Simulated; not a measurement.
# CdGeAs2 (II-IV-V2 ordering on zincblende lattice): optics inputs, tried as typed

Which of these optics inputs for CdGeAs2 (II-IV-V2 ordering on zincblende lattice) end well? Each is run as it stands.

Program: an electronic-structure code. Level of theory: plane waves, PAW; the settings change from run to run, as each input shows. These are calculated values, not measurements.

4 further runs of the same task are left out: 4 that didn't finish.

## (1) The structure to begin with

The structure is trigonal, space group R3m (No. 160). Conventional cell: a = 4.186 Å, b = 4.186 Å, c = 20.552 Å, α = 90.00°, β = 90.00°, γ = 120.00°. Around Cd (site symmetry 3m) lie 4 As at 2.56 to 2.69 Å. Around Ge (site symmetry 3m) lie 4 As at 2.37 to 2.60 Å. Around As (site symmetry 3m) lie 1 Ge at 2.37 Å and 3 Cd at 2.56 Å. As (site symmetry 3m) has 3 Ge at 2.60 Å and 1 Cd at 2.69 Å in its first shell of neighbours.

Structure file:

```xyz
4
Lattice="2.0932 1.2085 6.8507 -2.0932 1.2085 6.8507 0.0000 -2.4170 6.8507" Properties=species:S:1:pos:R:3 pbc="T T T"
Cd    2.0932    1.2085    6.9420
Ge    0.0000    0.0000   10.1486
As    0.0000    0.0000    7.7770
As    0.0000    0.0000   17.9491
```

The cell was relaxed beforehand with r2SCAN; those runs aren't shown.

## (2) Try 1

The input, input.yaml:

```yaml
crystal:
  lattice:
    - [2.0931546061, 1.2084833753, 6.8506798343]
    - [-2.0931546061, 1.2084833753, 6.8506798343]
    - [0.0, -2.4169667506, 6.8506798343]
  atoms:
    - { symbol: Cd, position: [1.0044414003, 0.0044414003, 0.0044414003] }
    - { symbol: Ge, position: [0.4938003045, 0.4938003045, 0.4938003045] }
    - { symbol: As, position: [0.3784075674, 0.3784075674, 0.3784075674] }
    - { symbol: As, position: [0.8733507277, 0.8733507277, 0.8733507277] }
kpoints:
  mp_grid: { grid: [6, 6, 6] }
hamiltonian:
  xc: r2scan
scf:
  occupations: { method: fermi_dirac, width: 0.02 }
output:
  optics:
    e_range: [0.5, 30]
    de: 0.05
    sigma: 0.25
    scissors: 0
    scheme: fermi_dirac
    drude_damping: 0.05
    bands: auto
    kdotp_interpolation: "off"
  write_density: true
  write_potential: true
  elf: true
  volumetric_format: npy
```

Run with:

```console
$ dft run input.yaml --threads 4 --pin off --max-ram 3686MiB --backend cpu --events-out ev --progress --plain --runs-dir out
```

Standard output:

```text
Warning: RAYON_NUM_THREADS=4 ignored (pool sized by the plan → 4); use --threads N
basis.fft_grid_basis auto: the FFT boxes are laid along the combinations [[1, -1, 0], [0, 1, 0], [0, -1, 1]] of the cell's own vectors, 4.186, 7.265 and 4.186 Å long. The dense box has 32×54×32 points. Along the cell's own vectors, as sized, it would have 54×54×54, 2.85 times as many. Of the 6 symmetry operations that the crystal satisfies within crystal.symmetry.tolerance (time reversal apart; of a slab, those that keep its plane) the dense box along the cell's own vectors carries 6, and the one as laid loses 4 of those. basis.fft_grid_basis: typed keeps the cell's own vectors: state it where this run's energies or levels are differenced outside the engine with another run's, or held beside a run that keeps those vectors. Those combinations have planes normal to reciprocal vector 3, as the cell's own vectors have. Each planar average written beside output.write_density, output.write_potential has a row for each plane of the box: 32. The volumetric files lie along those combinations, not along the cell's own vectors: a cube or XSF file states them, and fields.json those of NumPy files.
Engine: dft, aarch64-unknown-linux-gnu
Pseudopotentials: kind: paw
Pseudopotential: Cd, paw, valence charge 20, recommended cutoff 500 eV (meta_gga), Cd.paw
Pseudopotential: Ge, paw, valence charge 14, recommended cutoff 500 eV (meta_gga), Ge.paw
Pseudopotential: As, paw, valence charge 15, recommended cutoff 500 eV (meta_gga), As.paw
Functional definition: r2SCAN
  parameter k0 = 0.174
  parameter k1 = 0.065
  parameter a1 = 4.9479
  exchange = r2scan_x(k0 = k0, k1 = k1, a1 = a1)
  correlation = r2scan_c
Crystal: 4 atoms, lattice volume = 103.975 Å³
Basis set: ecut = 500 eV, 2701 PW (Γ), FFT grids on a1−a2, a2, −a2+a3, exchange–correlation on 128×216×128 points (64 copies of the dense FFT grid, shifted against one another)
Bands: 39, of which v1, the nominal top of the filled ones, is band 32 counted from 1 (31 counted from 0)
Symmetry: 6 space group operations
Space group: R3m (ITA 160), of the structure as read, at distance tolerance 4.7e-5 Å
k-points: 32 of 216 (time reversal used)
Non-local potential: Cd, projectors of the file, l = 0: 3, l = 1: 2, l = 2: 2, l = 3: 1
Non-local potential: Ge, projectors of the file, l = 0: 2, l = 1: 2, l = 2: 3, l = 3: 1
Non-local potential: As, projectors of the file, l = 0: 2, l = 1: 2, l = 2: 3, l = 3: 1
PAW form: soft (Blöchl's): semilocal exchange-correlation on the pseudo side does not see the compensation charge
PAW frozen core: Cd, regenerated for the run's functional (the file was generated under x = pbe(κ = 0.804, μ = 0.2195149727645171), c = pbe(β = 0.06672455060314922))
PAW frozen core: Ge, regenerated for the run's functional (the file was generated under x = pbe(κ = 0.804, μ = 0.2195149727645171), c = pbe(β = 0.06672455060314922))
PAW frozen core: As, regenerated for the run's functional (the file was generated under x = pbe(κ = 0.804, μ = 0.2195149727645171), c = pbe(β = 0.06672455060314922))
PAW one-centre angular grid: Cd, 590 points (default); XC on 160 Gauss nodes
PAW one-centre angular grid: Ge, 590 points (default); XC on 160 Gauss nodes
PAW one-centre angular grid: As, 590 points (default); XC on 160 Gauss nodes
Initial density: superposition of atomic densities (neutral atoms: chi_scale 0, normalization atom), corrected by the library's trained network
Initial wavefunctions: pseudopotential atomic-orbital guess
Functional: x = r2scan, c = r2scan; τ floored in thin density (d = 2e-4 eV/Å³)
SCF iter   1: F=—  HF=-22300.328641 eV  |F-HF|=—  |Δ(HF+E_count)|=         —  Δρ=5.94e-3  dr2=6.79e-2  dr2_τ=1.47e-2  ethr=1.77e-3  ⟨swp⟩=6.0  Hψ=4582  notcnv=0
preconditioner: auto → LDOS  [metal: Δε(μ)=0.047 eV  Ē_g=11.067 eV  σ=0.020 eV  W_gap=0.45  n_scr=28 (ndim 8)  ℏωp=18.6 eV  f_vac=0.134  D(μ)=2.26/eV (n_scr^D=16)  β→1.0]
SCF iter   2: F=—  HF=-22300.340138 eV  |F-HF|=—  |Δ(HF+E_count)|=   1.15e-2  Δρ=2.66e-3  dr2=9.76e-3  dr2_τ=2.40e-4  ethr=1.06e-4  ⟨swp⟩=3.0  Hψ=2665  notcnv=0  defer=58
SCF iter   3: F=—  HF=-22300.332330 eV  |F-HF|=—  |Δ(HF+E_count)|=   7.81e-3  Δρ=1.13e-3  dr2=2.17e-3  dr2_τ=1.66e-5  ethr=1.52e-5  ⟨swp⟩=2.1  Hψ=2254  notcnv=0  defer=58
SCF iter   4: F=—  HF=-22300.331540 eV  |F-HF|=—  |Δ(HF+E_count)|=   7.90e-4  Δρ=3.25e-4  dr2=3.60e-4  dr2_τ=1.86e-6  ethr=3.39e-6  ⟨swp⟩=2.0  Hψ=1912  notcnv=0  defer=58
SCF iter   5: F=—  HF=-22300.331457 eV  |F-HF|=—  |Δ(HF+E_count)|=   8.28e-5  Δρ=9.55e-5  dr2=3.03e-5  dr2_τ=2.21e-7  ethr=5.63e-7  ⟨swp⟩=2.0  Hψ=2029  notcnv=0  defer=58
SCF iter   6: F=—  HF=-22300.331462 eV  |F-HF|=—  |Δ(HF+E_count)|=   4.51e-6  Δρ=2.89e-5  dr2=9.33e-7  dr2_τ=6.12e-8  ethr=4.73e-8  ⟨swp⟩=2.0  Hψ=1767  notcnv=0  defer=58
SCF iter   7: F=—  HF=-22300.331462 eV  |F-HF|=—  |Δ(HF+E_count)|=   3.67e-7  Δρ=9.97e-6  dr2=1.03e-7  dr2_τ=6.78e-9  ethr=1.46e-9  ⟨swp⟩=2.0  Hψ=2183  notcnv=0  defer=58
SCF iter   8: F=—  HF=-22300.331462 eV  |F-HF|=—  |Δ(HF+E_count)|=   4.81e-8  Δρ=2.82e-6  dr2=4.66e-9  dr2_τ=4.01e-10  ethr=1.61e-10  ⟨swp⟩=3.0  Hψ=2223  notcnv=0  defer=58
SCF iter   9: F=—  HF=-22300.331462 eV  |F-HF|=—  |Δ(HF+E_count)|=   7.64e-9  Δρ=6.97e-7  dr2=4.79e-10  dr2_τ=3.14e-11  ethr=7.28e-12  ⟨swp⟩=2.0  Hψ=2087  notcnv=0  defer=58
SCF iter  10: F=—  HF=-22300.331462 eV  |F-HF|=—  |Δ(HF+E_count)|=  1.89e-10  Δρ=2.03e-7  dr2=4.50e-11  dr2_τ=1.14e-12  ethr=1.00e-12  ⟨swp⟩=2.0  Hψ=2087  notcnv=0  defer=58
SCF iter  11: F=-22300.331462 eV  HF=-22300.331462 eV  |F-HF|=0.00e0  |Δ(HF+E_count)|=  2.18e-11  Δρ=3.83e-8  dr2=1.56e-12  dr2_τ=4.30e-14  ethr=1.00e-12  ⟨swp⟩=8.0  Hψ=3666  notcnv=0
SCF 1 converged in 11 iterations: F = -22300.331462 eV  dr2 = 1.56e-12
NSCF: frozen V_eff on 32 k-points
SCF converged after 11 iterations
Free energy (F): -22300.331462 eV
Harris-Foulkes:  -22300.331462 eV  (|F-HF|=0.00e0)
Internal energy: -22300.329350 eV  (E = F + TS)
E sigma→0 (E₀):  -22300.330406 eV
Entropy (-TS):   -0.002113 eV (-0.528 meV/atom)
Fermi energy:    8.256871 eV
--- Per-component energies (eV) ---
  E_band       = -1238.865646
  E_kinetic    = 820.419791
  E_local      = -10241.799200  (includes V_loc(G=0)·N_el)
  E_nonlocal   = -887.872666
  E_hartree    = 4982.277685
  E_xc         = -385.184803
  E_vxc        = -482.180803  (∫ρ·V_xc dr)
  E_paw        = -9833.146623  (= ΣΔE_a)
  E_vpaw       = -442.282031  (= ΣTr[D̂ρ^β])
  E_aug_tail   = 0.000009  (compensation charges beyond the density's cutoff)
  E_vtau       = 30.293814  (kinetic-family band-sum trace: ∫τ·v_τ [+ j·A + Jᵃ·Aᵃ] dr)
  E_ewald      = -6750.458192
  E_core_change = -4.565352  (= ΣΔE_core)
  E_smearing   = -0.002113  (= −TS)
  E_closure    = 0.000000  (closes the sum)
  Σ components = -22300.331462   (vs F -22300.331462, Δ=0.00e0)
--- Band table (eV; the first three rows and the last of 32) ---
  k-point 0: bands = ["-97.0461", "-57.1960", "-57.1857", "-57.1857", "-28.5744", "-28.5744", "-28.5004", "-28.5004", "-28.4806", "-27.5770", "-27.5381", "-27.5381", "-27.4644", "-27.4644", "-17.7076", "-17.7076", "-17.6837", "-17.6653", "-17.6653", "-5.2447", "-3.3864", "-0.7735", "-0.7735", "-0.4157", "-0.4157", "-0.3801", "0.9210", "6.0436", "6.0436", "6.5280", "7.6248", "8.5855", "8.5855", "10.2717", "10.6807", "10.6807", "12.0621", "14.1341", "14.1341"]
  k-point 1: bands = ["-97.0461", "-57.1960", "-57.1858", "-57.1857", "-28.5744", "-28.5742", "-28.5005", "-28.5004", "-28.4804", "-27.5770", "-27.5381", "-27.5380", "-27.4644", "-27.4642", "-17.7082", "-17.7064", "-17.6828", "-17.6659", "-17.6655", "-5.0070", "-3.3185", "-0.7392", "-0.7303", "-0.4625", "-0.4143", "-0.3096", "0.8869", "4.3552", "5.6852", "6.6204", "7.2403", "8.1067", "8.5341", "10.6605", "11.2950", "11.4306", "12.6462", "13.6710", "14.8631"]
  k-point 2: bands = ["-97.0461", "-57.1960", "-57.1860", "-57.1857", "-28.5744", "-28.5737", "-28.5006", "-28.5004", "-28.4802", "-27.5768", "-27.5383", "-27.5380", "-27.4646", "-27.4640", "-17.7093", "-17.7041", "-17.6812", "-17.6670", "-17.6658", "-4.3769", "-3.2308", "-0.7522", "-0.6536", "-0.4967", "-0.3972", "-0.2984", "0.6308", "3.7550", "4.8496", "5.1441", "5.9836", "7.3613", "8.9108", "11.3346", "12.1781", "12.6750", "13.0459", "13.9885", "15.0822"]
  k-point 31: bands = ["-97.0461", "-57.1960", "-57.1857", "-57.1857", "-28.5744", "-28.5744", "-28.5004", "-28.5004", "-28.4806", "-27.5770", "-27.5381", "-27.5381", "-27.4644", "-27.4644", "-17.7076", "-17.7076", "-17.6836", "-17.6653", "-17.6653", "-5.1239", "-3.6207", "-0.8514", "-0.7746", "-0.7746", "-0.4154", "-0.4154", "2.6227", "4.5696", "6.1274", "6.1274", "7.4812", "8.2506", "8.2506", "11.0591", "11.0591", "11.3216", "12.8203", "14.3730", "14.7607"]
```

It took 45 s on 4 threads of Arm Neoverse V2, shared host; peak memory 1.2 GiB.

optics.tsv begins:

```
# drude_damping_ev = 5e-2
# drude_plasma_energy_squared_ev2(xx yy zz xy xz yz) = 4.318895 4.318895 1.158549 0.000000 -0.000000 -0.000000
# drude_plasma_energy_ev(xx yy zz) = 2.078195 2.078195 1.076359
# f_sum_n_eff(xx yy zz) = 36.735957 36.735957 35.998224 of n_electrons = 64.000000
# n_bands = 143
# n_bands_set_by = photon_energy
# valid_up_to_ev = 52.031388
```

The dielectric function from optics.tsv (yy equals xx), one row in 14 (narrow peaks fall between the rows):

```
E (eV)  ε₂ xx  ε₂ zz  ε₁ xx  ε₁ zz
  0.50  40.09   1.99  -1.06   8.52
  1.20   9.20   2.75  -2.05  12.03
  1.90   3.76   4.95   7.13  12.84
  2.60   8.26   9.38  11.48  12.39
  3.30  13.06  10.19   7.12   8.31
  4.00  11.47  12.19   1.94   8.50
  4.70  11.47  16.77   1.22   1.61
  5.40   9.15  10.99  -2.72  -5.55
  6.10   6.23   5.47  -2.56  -3.91
  6.80   5.42   4.36  -2.59  -2.93
  7.50   4.02   3.59  -3.12  -2.59
  8.20   2.42   2.66  -2.77  -2.26
  8.90   1.65   2.01  -1.80  -1.89
  9.60   1.43   1.56  -1.27  -1.59
 10.30   1.31   1.13  -1.01  -1.21
 11.00   1.09   0.93  -0.79  -0.86
 11.70   0.97   0.81  -0.61  -0.59
 12.40   0.81   0.74  -0.46  -0.44
 13.10   0.72   0.60  -0.33  -0.34
 13.80   0.61   0.48  -0.18  -0.12
 14.50   0.58   0.47  -0.09   0.01
 15.20   0.47   0.46   0.00   0.09
 15.90   0.40   0.37   0.10   0.14
 16.60   0.38   0.34   0.19   0.26
 17.30   0.33   0.33   0.25   0.32
 18.00   0.30   0.31   0.34   0.36
 18.70   0.29   0.27   0.39   0.41
 19.40   0.26   0.24   0.45   0.47
 20.10   0.26   0.23   0.51   0.52
 20.80   0.25   0.21   0.54   0.58
 21.50   0.27   0.24   0.57   0.63
 22.20   0.25   0.26   0.57   0.62
 22.90   0.20   0.21   0.59   0.63
 23.60   0.18   0.20   0.64   0.67
 24.30   0.18   0.18   0.68   0.70
 25.00   0.19   0.19   0.72   0.74
 25.70   0.19   0.19   0.73   0.75
 26.40   0.20   0.20   0.74   0.77
 27.10   0.18   0.19   0.75   0.77
 27.80   0.18   0.19   0.78   0.79
 28.50   0.18   0.17   0.80   0.79
 29.20   0.19   0.18   0.82   0.83
 29.90   0.20   0.20   0.82   0.83
```

Tallest peaks of ε₂ (mean of the periodic axes): 12.3 at 3.60 eV, 13.2 at 4.75 eV. At the low end of the range, 0.50 eV, ε₂ stands higher still (27.4). The bands are partly filled, so the low end hangs on the mesh and the damping.

(Part 1 of 2 ends here.)
